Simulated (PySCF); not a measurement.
**CH8AlAs: NMR shifts and electronic excitations**


Computed with PySCF 2.14.0, with density-fitted response routines of our own, on a single molecule in the gas phase. Atoms count from 0, in the outputs and in this text.

### Step 1. Starting geometry

11 atoms, charge 0, multiplicity 1; geometry from: GFN2-xTB, normal-mode sample at 300 K. It lies 0.51 eV above the xTB minimum.

Bonds of the start (Å): C0–Al1 1.97, Al1–As2 2.63, C0–H3 1.13, C0–H4 1.02, C0–H5 1.10, Al1–H6 1.50, Al1–H7 1.71, As2–H8 1.55, As2–H9 1.54, As2–H10 1.52.

### Step 2. Chemical shifts: PBE0/pcSseg-1

What the job is given:

```
{"job": {"kind": "nmr", "xc": "PBE0", "basis": "pcSseg-1"}, "charge": 0, "multiplicity": 1}
C     -1.530403    -0.511254    -0.009048
Al    -0.465041     1.133696    -0.252434
As     1.629439    -0.198427     0.619104
H     -1.242094    -1.116335     0.901632
H     -1.526117    -1.162358    -0.799576
H     -2.619037    -0.362992     0.101098
H     -0.381427     2.470169     0.432555
H     -0.228828     1.065989    -1.944981
H      2.908401    -0.976208     1.019878
H      2.296083     0.440863    -0.609337
H      1.123722    -1.295130    -0.295920
```

With the program's defaults for keys left out, this is: GIAO PBE0/pcSseg-1 NMR shielding, non-relativistic, gas phase.

Command:

```sh
$ OMP_NUM_THREADS=1 python probes_run.py task.json out
```

The driver reads the jobs from task.json and runs them one after another.

The program printed:

```text
coarse grid: 38640 points
cycle   1  E = -2520.3969576653  dE = -9.754e-01  |g| = 7.957e-01  |ddm| = 2.796e+00
cycle   2  E = -2520.3708781947  dE =  2.608e-02  |g| = 7.204e-01  |ddm| = 9.429e-01
cycle   3  E = -2520.4561226987  dE = -8.524e-02  |g| = 1.265e-01  |ddm| = 6.695e-01
cycle   4  E = -2520.4602786385  dE = -4.156e-03  |g| = 2.796e-02  |ddm| = 1.366e-01
cycle   5  E = -2520.4604081114  dE = -1.295e-04  |g| = 4.971e-03  |ddm| = 2.159e-02
cycle   6  E = -2520.4604124365  dE = -4.325e-06  |g| = 1.244e-03  |ddm| = 6.379e-03
final grid: 79152 points
cycle   7  E = -2520.4604531716  dE = -9.221e-08  |g| = 1.417e-03  |ddm| = 3.473e-03
cycle   8  E = -2520.4604531242  dE =  4.746e-08  |g| = 1.734e-03  |ddm| = 3.330e-03
cycle   9  E = -2520.4604535913  dE = -4.671e-07  |g| = 9.885e-05  |ddm| = 1.606e-03
cycle  10  E = -2520.4604535944  dE = -3.080e-09  |g| = 6.883e-06  |ddm| = 1.304e-04
cycle  11  E = -2520.4604535944  dE = -2.910e-11  |g| = 2.103e-06  |ddm| = 1.360e-05
converged SCF energy = -2520.4604535944

GIAO shielding tensors (ppm)
atom      isotropic    diamagn.    paramagn.     s11        s22        s33       span
  0 C      180.433     251.537     -71.104    156.168    187.988    197.144     40.976
  1 Al     338.215     794.795    -456.581    281.828    330.742    402.074    120.246
  2 As    1904.041    2880.204    -976.163   1822.984   1856.417   2032.722    209.738
  3 H       31.383      30.786       0.597     27.043     31.414     35.690      8.647
  4 H       32.544      33.700      -1.156     28.811     31.170     37.651      8.840
  5 H       31.544      29.181       2.363     27.139     27.793     39.701     12.562
  6 H       26.823      28.710      -1.887     23.378     25.533     31.557      8.179
  7 H       25.428      28.135      -2.707     22.235     24.256     29.793      7.558
  8 H       27.280      26.919       0.361     20.360     21.924     39.554     19.194
  9 H       27.644      28.589      -0.945     20.126     23.556     39.249     19.123
 10 H       28.120      30.658      -2.538     20.054     24.582     39.724     19.670
```

It took 28 s on 1 thread of AMD EPYC 7R43, shared host; peak memory 0.58 GiB.

The references, computed at this level on geometries of the same kind, shield at (ppm): 1H TMS 31.72, 13C TMS 186.9, 27Al AlH4- 490.0, 75As AsH3 1989. Their shielding less the atom's gives the shift. The references are single molecules in the gas phase. Shifts against hydride references such as AlH4− lie on their own scale. Each atom is listed at this fixed geometry, with no averaging over motion; a spectrum would average atoms that exchange fast.

| atoms | environment | σ (ppm) | δ (ppm) |
| --- | --- | --- | --- |
| C0 | carbon bonded to Al, 3 H | 180.4 | 6.5 |
| H7 | hydrogen on an aluminium bonded to C, As | 25.43 | 6.29 |
| H6 | hydrogen on an aluminium bonded to C, As | 26.82 | 4.89 |
| H8 | hydrogen on an arsenic bonded to Al | 27.28 | 4.44 |
| H9 | hydrogen on an arsenic bonded to Al | 27.64 | 4.07 |
| H10 | hydrogen on an arsenic bonded to Al | 28.12 | 3.60 |
| H3 | hydrogen on a carbon bonded to Al | 31.38 | 0.33 |
| H5 | hydrogen on a carbon bonded to Al | 31.54 | 0.17 |
| H4 | hydrogen on a carbon bonded to Al | 32.54 | -0.83 |
| Al1 | aluminium bonded to C, As, 2 H | 338.2 | 151.8 |
| As2 | arsenic bonded to Al, 3 H | 1904 | 85 |

The run also stored atomic charges by several schemes (e):

| atoms | Mulliken | IAO | Hirshfeld | ESP fit |
| --- | --- | --- | --- | --- |
| C0 | -0.70 | -0.80 | -0.29 | -0.64 |
| Al1 | 0.74 | 0.57 | 0.37 | 0.75 |
| As2 | -0.30 | 0.15 | 0.21 | -0.01 |

Mayer bond orders: C0–Al1 0.81, Al1–As2 0.18.

The fields below are evaluated on a grid from the run's orbitals.

Frontier orbitals at PBE0/pcSseg-1, with the share of their density that lies nearest to each atom:

| orbital | energy (eV) | lies on |
| --- | --- | --- |
| HOMO | -7.08 | H7 53 %; C0 17 %; Al1 12 % |
| LUMO | -1.86 | H8 25 %; As2 24 %; Al1 24 % |

ELF in a plane through or near 5 of the atoms.

Ten even steps from '0' (0.00) to '9' (1.00):
```
0000000000000000000000000000
0000000000000000000000000000
0000000000000000000000000000
0000000000001455410000000000
0000000000004899851000000000
0000000000005899861000000000
0000000111002211120000000000
0000001344321047301000000000
0000001465675024156211000000
0000012422247213897688300000
0002789723726227747999930000
0005999923235016746999830000
0005999974452029995588300000
0001899952220029995111000000
0000024200000006872000000000
0000000000000001210000000000
0000000000000000000000000000
0000000000000000000000000000
0000000000000000000000000000
0000000000000000000000000000
```
The map spans 11.3 Å across and 9.7 Å up, centred on the molecule. Atoms in the plane (x, y in Å): Al1 (0.5, 1.1), As2 (-1.7, -0.2), H3 (1.1, -1.4), H5 (2.6, -0.5), H8 (-3.0, -1.0).

On the surface of density 0.002 e/bohr³ the electrostatic potential runs from -1.17 to 1.49 V.

### Step 3. Excited states and response: CAM-B3LYP/def2-SVPD

Settings changed since step 2:

```diff
@@ -1,2 +1,2 @@
-{"job": {"kind": "nmr", "xc": "PBE0", "basis": "pcSseg-1"}, "charge": 0, "multiplicity": 1}
+{"job": {"kind": "uv", "xc": "CAM-B3LYP", "basis": "def2-SVPD", "nstates": 5, "ntriplets": 2}, "charge": 0, "multiplicity": 1}
 C     -1.530403    -0.511254    -0.009048
```

Method: TDDFT CAM-B3LYP/def2-SVPD, vertical, gas phase, core orbitals frozen in the response.

The program printed:

```text
coarse grid: 38640 points
cycle   1  E = -2520.8261208415  dE = -9.027e-01  |g| = 4.062e-01  |ddm| = 3.685e+00
cycle   2  E = -2520.8381817658  dE = -1.206e-02  |g| = 3.676e-01  |ddm| = 8.817e-01
cycle   3  E = -2520.8677582218  dE = -2.958e-02  |g| = 2.643e-02  |ddm| = 5.002e-01
cycle   4  E = -2520.8680184758  dE = -2.603e-04  |g| = 7.950e-03  |ddm| = 7.724e-02
cycle   5  E = -2520.8680361681  dE = -1.769e-05  |g| = 3.007e-03  |ddm| = 1.605e-02
cycle   6  E = -2520.8680378329  dE = -1.665e-06  |g| = 4.596e-04  |ddm| = 5.115e-03
final grid: 79152 points
cycle   7  E = -2520.8680568491  dE = -9.589e-08  |g| = 3.303e-04  |ddm| = 2.478e-03
cycle   8  E = -2520.8680568595  dE = -1.038e-08  |g| = 3.097e-04  |ddm| = 1.037e-03
cycle   9  E = -2520.8680568733  dE = -1.381e-08  |g| = 1.966e-05  |ddm| = 4.667e-04
cycle  10  E = -2520.8680568737  dE = -3.711e-10  |g| = 8.150e-06  |ddm| = 6.720e-05
converged SCF energy = -2520.8680568737

Static polarisability (au): isotropic 79.704, principal 69.536 76.180 93.395

Singlet excitations
state   eV       nm        f      main configurations
  1   4.5253    274.0   0.00669   H->L 0.97
  2   5.7168    216.9   0.00925   H-1->L 0.94
  3   6.2084    199.7   0.15649   H-2->L 0.70, H->L+2 0.19
  4   6.3283    195.9   0.00527   H->L+1 0.81
  5   6.3984    193.8   0.06414   H->L+2 0.73, H-2->L 0.19

Triplet excitations (Tamm-Dancoff, eV): 4.0932 5.0236
```

Wall time 30 s (1 thread of AMD EPYC 7R43, shared host); peak memory 0.68 GiB.

The orbitals next to the gap, with their largest atomic shares:

| orbital | eV | atoms |
| --- | --- | --- |
| HOMO−3 | -11.52 | C0 37 %, H5 18 %, As2 15 % |
| HOMO−2 | -10.22 | As2 51 %, Al1 11 %, H8 8 % |
| HOMO−1 | -9.69 | Al1 30 %, H6 26 %, C0 25 % |
| HOMO | -8.42 | H7 35 %, Al1 30 %, C0 20 % |
| LUMO | -0.78 | As2 39 %, Al1 23 %, H8 19 % |
| LUMO+1 | 0.51 | As2 37 %, Al1 22 %, H8 11 % |
| LUMO+2 | 0.67 | As2 59 %, H10 13 %, H9 12 % |

With each of the 5 states as a Gaussian band of 0.4 eV half-width at 1/e, the curve within the window shown has maxima at 274 nm (ε 270), 198 nm (ε 8,800) L/(mol cm). Beyond the last state computed it falls off for lack of states. The curve at chosen wavelengths:

nm, ε (L/mol/cm) and a bar:
```
      185       2984 ###########
      190       5959 #####################
      195       8348 ##############################
      201       8401 ##############################
      206       6397 #######################
      211       3985 ##############
      216       2151 ########
      221       1073 ####
      227        452 ##
      232        221 #
      237        113 
      242         74 
      247         78 
      253        119 
      258        169 
      263        218 #
      268        255 #
      273        271 #
      279        259 #
      284        230 #
      289        191 #
      294        149 
      299        110 
      305         72 
      310         48 
      315         31
```

Leading natural transition orbitals of singlet state 3: the hole lies on As2 49 %; H9 16 %; H10 9 %; the particle on H8 25 %; Al1 24 %; As2 23 %.

Leading natural transition orbitals of singlet state 1: the hole lies on H7 52 %; C0 18 %; Al1 12 %; the particle on Al1 30 %; As2 20 %; H8 18 %.

Further results of this job:

| property | computed |
| --- | --- |
| dipole moment (D) | 3.28 |
| polarisability (Å³) | 11.81 |
| HOMO–LUMO gap (eV) | 7.64 |
| −ε(HOMO) (eV) | 8.42 |

### Step 4. Outcome

| quantity | value |
| --- | --- |
| 13C shifts against TMS (PBE0/pcSseg-1) | 6.5 ppm |
| 1H shifts against TMS (PBE0/pcSseg-1) | 6.29, 4.89, 4.44, 4.07, 3.60, 0.33, 0.17, -0.83 ppm |
| 27Al shifts against AlH4- (PBE0/pcSseg-1) | 151.8 ppm |
| 75As shifts against AsH3 (PBE0/pcSseg-1) | 85 ppm |
| surface potential, least and greatest | -1.17 V and 1.49 V |
| lowest singlet (CAM-B3LYP/def2-SVPD) | 4.53 eV (274 nm), f = 0.007 |
| brightest single state of those computed | state 3, 6.21 eV, f = 0.156 |
| lowest triplet | 4.09 eV |

Shifts at one fixed geometry are not the observed spectrum, which averages over the motion. At PBE0/pcSseg-1: The largest span, 210 ppm, is at As2, where the paramagnetic term is -976 ppm. By nearest atom (PBE0/pcSseg-1), the HOMO sits on H7 53 %; C0 17 % and the LUMO on H8 25 %; As2 24 %. The first singlet state (HOMO→LUMO 0.97) lies at 4.53 eV and is weak; of the 5 states computed, the strongest absorption comes from state 3 at 6.21 eV. The lowest triplet lies 0.43 eV below the lowest singlet (triplets in Tamm-Dancoff, singlets in full TDDFT). Spin-orbit coupling is left out, which matters for shieldings and couplings at and beside the heavy atoms.
